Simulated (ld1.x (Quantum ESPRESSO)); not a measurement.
# A PAW potential for indium, from input to tests, part 2 of 2

Aim: build the potential from the settings below, then test how well it stands in for the atom: other configurations, scattering, ghost states and the plane-wave cutoff that it needs.

ld1.x (Quantum ESPRESSO) 7.5; LDA (PW92), scalar-relativistic. The steps go on from the part before.

**3. Configuration tests**

File In.test.in:

```
 &input
   title='In', zed=49., rel=1, dft='PW', iswitch=2,
   config='[Kr] 4d10 5s2 5p1'
 /
 &test
   file_pseudo='In.UPF', nconf=10,
   configts(1)='4d10 5s2 5p1',
   configts(2)='4d10 5s2 5p0',
   configts(3)='4d10 5s1 5p0',
   configts(4)='4d10 5s0 5p0',
   configts(5)='4d10 5s0 5p3',
   configts(6)='4d10 5s1 5p1',
   configts(7)='4d9 5s2 5p1',
   configts(8)='4d10 5s2 5p1.3',
   configts(9)='4d10 5s2 5p1', lsdts(9)=1,
   configts(10)='4d10 5s1 5p0', lsdts(10)=1
 /
```

Command:

```sh
$ ld1.x < In.test.in > In.test.out
```

In.test.out, the pseudopotential blocks:

```text
     ---------------------- Testing the pseudopotential ----------------------

     In
     scalar relativistic calculation

     atomic number is 49.00   valence charge is 13.00
     dft =SLA  PW   NOGX NOGC   lsd =0 sic =0 latt =0  beta=0.20 tr2=1.0E-14
     mesh =1241 r(mesh) = 100.30140 xmin = -7.00 dx = 0.01250

     n l     nl             e AE (Ry)        e PS (Ry)    De AE-PS (Ry)
     3 2     4D   1(10.00)       -1.37571       -1.37573        0.00002
     1 0     5S   1( 2.00)       -0.62342       -0.62342        0.00000
     2 1     5P   1( 1.00)       -0.19830       -0.19830        0.00000

     eps = 1.1E-16  iter =  8

     Etot =  -11752.893633 Ry,   -5876.446817 Ha, -159906.264080 eV
     Etotps =  -400.115435 Ry,    -200.057717 Ha,   -5443.847820 eV

     Ekin =     221.614214 Ry,     110.807107 Ha,    3015.214986 eV
     Encl =    -416.499942 Ry,    -208.249971 Ha,   -5666.770395 eV
     Ehrt =     103.284530 Ry,      51.642265 Ha,    1405.257623 eV
     Ecxc =    -308.514237 Ry,    -154.257119 Ha,   -4197.550034 eV

     ---------------------- End of pseudopotential test ----------------------

     ---------------------- Testing the pseudopotential ----------------------

     In
     [...]
     n l     nl             e AE (Ry)        e PS (Ry)    De AE-PS (Ry)
     3 2     4D   1(10.00)       -1.92985       -1.93064        0.00079
     1 0     5S   1( 2.00)       -1.12470       -1.12379       -0.00092
     2 1     5P   1( 0.00)       -0.63883       -0.63700       -0.00183

     eps = 8.0E-15  iter = 15

     Etot =  -11752.482873 Ry,   -5876.241436 Ha, -159900.675402 eV
     Etotps =  -399.704698 Ry,    -199.852349 Ha,   -5438.259461 eV
     dEtot_ae =       0.410760 Ry
     dEtot_ps =       0.410737 Ry,   Delta E=       0.000023 Ry

     [...]
     ---------------------- End of pseudopotential test ----------------------

     ---------------------- Testing the pseudopotential ----------------------

     In
     [...]
     n l     nl             e AE (Ry)        e PS (Ry)    De AE-PS (Ry)
     3 2     4D   1(10.00)       -2.70187       -2.70131       -0.00056
     1 0     5S   1( 1.00)       -1.77296       -1.76779       -0.00518  !
     2 1     5P   1( 0.00)       -1.21433       -1.20928       -0.00505  !

     eps = 4.4E-15  iter = 14

     Etot =  -11751.038221 Ry,   -5875.519110 Ha, -159881.019906 eV
     Etotps =  -398.262280 Ry,    -199.131140 Ha,   -5418.634367 eV
     dEtot_ae =       1.855413 Ry
     dEtot_ps =       1.853155 Ry,   Delta E=       0.002258 Ry

     [...]
     ---------------------- End of pseudopotential test ----------------------

     ---------------------- Testing the pseudopotential ----------------------

     In
     [...]
     n l     nl             e AE (Ry)        e PS (Ry)    De AE-PS (Ry)
     3 2     4D   1(10.00)       -3.53761       -3.54058        0.00297
     1 0     5S   1( 0.00)       -2.45397       -2.40409       -0.04989  !
     2 1     5P   1( 0.00)       -1.82176       -1.80165       -0.02011  !

     eps = 5.1E-16  iter = 12

     Etot =  -11748.926184 Ry,   -5874.463092 Ha, -159852.284180 eV
     Etotps =  -396.167504 Ry,    -198.083752 Ha,   -5390.133486 eV
     dEtot_ae =       3.967449 Ry
     dEtot_ps =       3.947931 Ry,   Delta E=       0.019519 Ry

     [...]
     ---------------------- End of pseudopotential test ----------------------

     ---------------------- Testing the pseudopotential ----------------------

     In
     [...]
     n l     nl             e AE (Ry)        e PS (Ry)    De AE-PS (Ry)
     3 2     4D   1(10.00)       -1.59962       -1.60975        0.01013  !
     1 0     5S   1( 0.00)       -0.76050       -0.74890       -0.01160  !
     2 1     5P   1( 3.00)       -0.29313       -0.29282       -0.00031

     eps = 4.8E-15  iter = 20

     Etot =  -11751.999549 Ry,   -5875.999774 Ha, -159894.099440 eV
     Etotps =  -399.225090 Ry,    -199.612545 Ha,   -5431.734057 eV
     dEtot_ae =       0.894085 Ry
     dEtot_ps =       0.890345 Ry,   Delta E=       0.003739 Ry

     [...]
     ---------------------- End of pseudopotential test ----------------------

     ---------------------- Testing the pseudopotential ----------------------

     In
     [...]
     n l     nl             e AE (Ry)        e PS (Ry)    De AE-PS (Ry)
     3 2     4D   1(10.00)       -2.04354       -2.05287        0.00933  !
     1 0     5S   1( 1.00)       -1.19752       -1.19612       -0.00140
     2 1     5P   1( 1.00)       -0.69849       -0.69812       -0.00037

     eps = 7.5E-16  iter = 30

     Etot =  -11751.990717 Ry,   -5875.995358 Ha, -159893.979278 eV
     Etotps =  -399.212572 Ry,    -199.606286 Ha,   -5431.563750 eV
     dEtot_ae =       0.902916 Ry
     dEtot_ps =       0.902863 Ry,   Delta E=       0.000054 Ry

     [...]
     ---------------------- End of pseudopotential test ----------------------
```

4 tests gave no usable energy difference (4d9 5s2 5p1; 4d10 5s2 5p1.3); the test run stopped with "negative rho".

The tests as a table, with energies relative to 4d10 5s2 5p1.

| valence configuration | charge | ΔE all-electron (eV) | error AE − PS (meV) |
| --- | --- | --- | --- |
| 4d10 5s2 5p0 | +1 | 5.589 | +0.3 |
| 4d10 5s1 5p0 | +2 | 25.244 | +31 |
| 4d10 5s0 5p0 | +3 | 53.980 | +266 |
| 4d10 5s0 5p3 | 0 | 12.165 | +51 |
| 4d10 5s1 5p1 | +1 | 12.285 | +0.7 |

**4. Scattering by logarithmic derivatives**

Taken from the files of the generation run. The phase is arctan(r·u′/u) with u = r·R, unwrapped, with energies in Ry. A pole is an energy at which the radial function vanishes at the test radius. The pseudo phase is shifted by a multiple of π to meet the all-electron one at the reference energy. Levels narrower than the energy grid can be missing from the poles. Left out: p, where the overlap operator is not positive , so their phases aren't trusted. The last column is the largest difference on the grid between −1 and +1 Ry.

| channel | radius (bohr) | reference (Ry) | poles AE | poles PS | window around the reference with phases within 0.05 rad (Ry) | largest difference near zero (rad) |
| --- | --- | --- | --- | --- | --- | --- |
| s | 2.66 | -0.62 | 0.88 | 0.88 | below 4.1 | 0.000 |
| d | 2.66 | -1.38 | -1.27, 4.34 | -1.27, 4.34 | the whole range | 0.000 |

Phases (rad) along the scan:

```tsv
E (Ry)	d AE	d PS	s AE	s PS
-3.00	1.346	1.346	1.293	1.294
-2.52	1.318	1.318	1.247	1.247
-2.04	1.266	1.266	1.169	1.169
-1.56	0.924	0.924	1.007	1.007
-1.08	-1.722	-1.722	0.521	0.521
-0.60	-1.835	-1.835	-0.731	-0.731
-0.12	-1.919	-1.919	-1.291	-1.291
0.36	-2.039	-2.039	-1.473	-1.473
0.84	-2.276	-2.276	-1.565	-1.565
1.32	-2.884	-2.885	-1.627	-1.627
1.80	-3.848	-3.848	-1.679	-1.680
2.28	-4.307	-4.307	-1.733	-1.733
2.76	-4.493	-4.494	-1.797	-1.798
3.24	-4.592	-4.592	-1.892	-1.895
3.72	-4.654	-4.655	-2.065	-2.079
4.20	-4.701	-4.701	-2.491	-2.559
4.68	-4.739	-4.739	-3.485	-3.632
```

**5. Plane-wave convergence, by spherical Bessel functions**

This step uses the generator's waves and projectors in a separate script. Basis: spherical Bessel functions vanishing at 20 bohr, q² up to the cutoff; potential fixed at the reference.

No cutoffs are read. The overlap operator is not positive in p (lowest eigenvalue -0.268), so the test is not defined there. Ghost test: ghost state, bound below the all-electron valence or empty levels of the same l: s at -63.7 eV (p not tested).

**6. Results**

The summary covers parts 1 to 2.

```
                                                quantity                                          value
                                                 cutoffs                                 not determined
                                            bound ghosts                                 s at -63.66 eV
                            largest test error (AE − PS)  +266 meV, for 4d10 5s0 5p0 (4 tests unsolved)
largest phase difference near zero energy, channels read                                      0.000 rad
         lowest eigenvalue of the overlap (Bessel basis)                                     -0.268 (p)
```

In words: A bound ghost (s) makes it unfit for use: electrons can fall into a state that the atom doesn't have. The overlap operator is not positive definite in p, so a plane-wave run would break down once the basis is large enough. The worst unpolarised test, 4d10 5s0 5p0, is off by 266 meV on 54.0 eV; by total energies transferability rates as poor. That test lies far up in energy; among those under 40 eV, nearer to bonding, the largest error is 51 meV. The test run broke off, so later configurations gave nothing; the verdict rests on few tests. No cutoffs are read. Near zero energy the phases of the channels with partial waves that could be evaluated agree within 0.001 rad.

Run time: the run behind this took 1.8 s of wall time on one thread of Arm Neoverse V2. The machine was shared, so the time is rough.
